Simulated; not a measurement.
# YSi2Ir2: the cost of one run

Computed with an electronic-structure code (DFT PBE, scalar-relativistic, plane waves, PAW, unless a step's input says otherwise).

## (1) The system as given

Symmetry: P4/nmm, No. 129, tetragonal system. Conventional cell: a = 4.072 Å, b = 4.072 Å, c = 9.720 Å, α = 90.00°, β = 90.00°, γ = 90.00°. Around Y (site symmetry 4mm) lie 8 Si at 3.10 to 3.16 Å and 8 Ir at 3.11 to 3.19 Å. Around Si (site symmetry -4m2) lie 4 Ir at 2.38 Å and 4 Y at 3.16 Å. Si (site symmetry 4mm) has 5 Ir at 2.34 to 2.41 Å and 4 Y at 3.10 Å as nearest neighbours. Ir (site symmetry -4m2) is surrounded by 4 Si at 2.41 Å. Ir (site symmetry 4mm) is surrounded by 5 Si at 2.34 to 2.38 Å.

As a file:

```xyz
10
Lattice="4.0720 0.0000 0.0000 0.0000 4.0720 0.0000 0.0000 0.0000 9.7200" Properties=species:S:1:pos:R:3 pbc="T T T"
Y     2.0360    0.0000    2.4494
Y     0.0000    2.0360    7.2706
Si    0.0000    0.0000    4.8600
Si    2.0360    2.0360    4.8600
Si    2.0360    0.0000    8.4272
Si    0.0000    2.0360    1.2928
Ir    0.0000    0.0000    0.0000
Ir    2.0360    2.0360    0.0000
Ir    2.0360    0.0000    6.0847
Ir    0.0000    2.0360    3.6353
```

The structure rests on an entry of the Crystallography Open Database; cell or positions may have been set otherwise for this series.

## (2) Relaxing cell and atoms: YSi2Ir2, no spin

The input, input.yaml:

```yaml
crystal:
  lattice:
    - [4.072, 0.0, 0.0]
    - [0.0, 4.072, 0.0]
    - [0.0, 0.0, 9.72]
  atoms:
    - { symbol: "Y", position: [0.5, 0.0, 0.252] }
    - { symbol: "Y", position: [0.0, 0.5, 0.748] }
    - { symbol: Si, position: [0.0, 0.0, 0.5] }
    - { symbol: Si, position: [0.5, 0.5, 0.5] }
    - { symbol: Si, position: [0.5, 0.0, 0.867] }
    - { symbol: Si, position: [0.0, 0.5, 0.133] }
    - { symbol: Ir, position: [0.0, 0.0, 0.0] }
    - { symbol: Ir, position: [0.5, 0.5, 0.0] }
    - { symbol: Ir, position: [0.5, 0.0, 0.626] }
    - { symbol: Ir, position: [0.0, 0.5, 0.374] }
scf:
  occupations: { method: gaussian, width: 0.05 }
output:
  forces: true
  stress: true
  eigenvalues: true
  dos: { method: tetrahedron, nscf_kmesh: { grid: [24, 24, 10] }, de: 0.02 }
  write_density: true
  write_potential: true
  elf: true
  volumetric_format: npy
kpoints:
  mp_grid: { grid: [12, 12, 6] }
hamiltonian:
  xc: pbe
relax:
  f_tol: 0.005
  max_steps: 60
  cell: { stress_tol: 0.03 }
```

On the command line:

```bash
$ dft run input.yaml --threads 4 --pin off --max-ram 8192MiB --backend cpu --events-out ev --progress --plain --runs-dir out
```

**Question.** How long does this run take on 4 threads of Intel Xeon Platinum 8488C (Sapphire Rapids), shared host, and how much memory does it need?

About 1.9 min, with a peak of 2.9 GiB.
